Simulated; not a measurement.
Runs of the program on MoI. The structure is cubic, space group F-43m (No. 216). The conventional cell has a = 6.358 Å, b = 6.358 Å, c = 6.358 Å, α = 90.00°, β = 90.00°, γ = 90.00°. Mo (site symmetry -43m) is surrounded by 4 I at 2.75 Å. Around I (site symmetry -43m) lie 4 Mo at 2.75 Å. The cell was built by a generator and needn't be a form met in nature.

```csv
task,level,spin,U,cell,k mesh,hubbard projectors,double counting,points for each segment of the path,gap on the mesh (eV),pressure (GPa),relaxed volume (Å³/atom)
relaxation of cell and atoms,PBE+U,off,Mo d U = 2 eV,relaxed,7 × 7 × 7,ortho-atomic (the default),fll (the default),-,none,0.0,(a)
band structure,LDA,off,-,as given,5 × 5 × 5,-,-,14,none,(b),-
relaxation of cell and atoms,PBE+U,off,Mo d U = 3 eV,relaxed,7 × 7 × 7,ortho-atomic (the default),fll (the default),-,none,0.0,29.73
relaxation of cell and atoms,LDA,off,-,relaxed,5 × 5 × 5,-,-,-,none,0.0,26.48
relaxation of cell and atoms,LDA,"SOC, no magnetisation",-,relaxed,5 × 5 × 5,-,-,-,none,0.0,26.51
```

Alike in all rows: potentials or basis built-in PAW; cutoff (eV) 420; smearing fermi-dirac 0.05 eV.

Fill in the values left out.

(a) 28.96; (b) -11.5.

Caveats: the plane-wave basis is chosen anew once the cell has moved, so the energies of steps on either side of that aren't comparable (some runs); an odd number of electrons without spin polarisation forces a metal (some runs); a magnetic or distorted state may lie lower (some runs); the PAW data sets come from PBE, with cores solved anew for the run's functional, which leaves a small shift of forces and pressure (some runs); U without spin polarisation on a metal has little footing (some runs); the volume moved by over 15 % (some runs); spin-orbit coupling is left out, which moves the levels of the heavy elements (some runs).

A k mesh can miss the band edges, and rows without SOC leave out spin-orbit coupling on I, Mo.

A gap of «none» marks a metal or a gap under the smearing width.

Wall time of the runs with 2 atoms in the input: LDA cell relaxation, 5.7 s; LDA band structure, 8.9 s; PBE+U cell relaxation (2 runs), 9.8 to 11 s each; LDA cell relaxation with spin-orbit coupling, 23 s. They ran on 2 threads of Arm Neoverse V2. Launch command: `dft run input.yaml --threads 2 --pin off --max-ram 5632MiB --backend cpu --events-out ev --progress --plain --runs-dir out`. Each time covers all that its run computed. The hosts were shared, and the program was a development build.
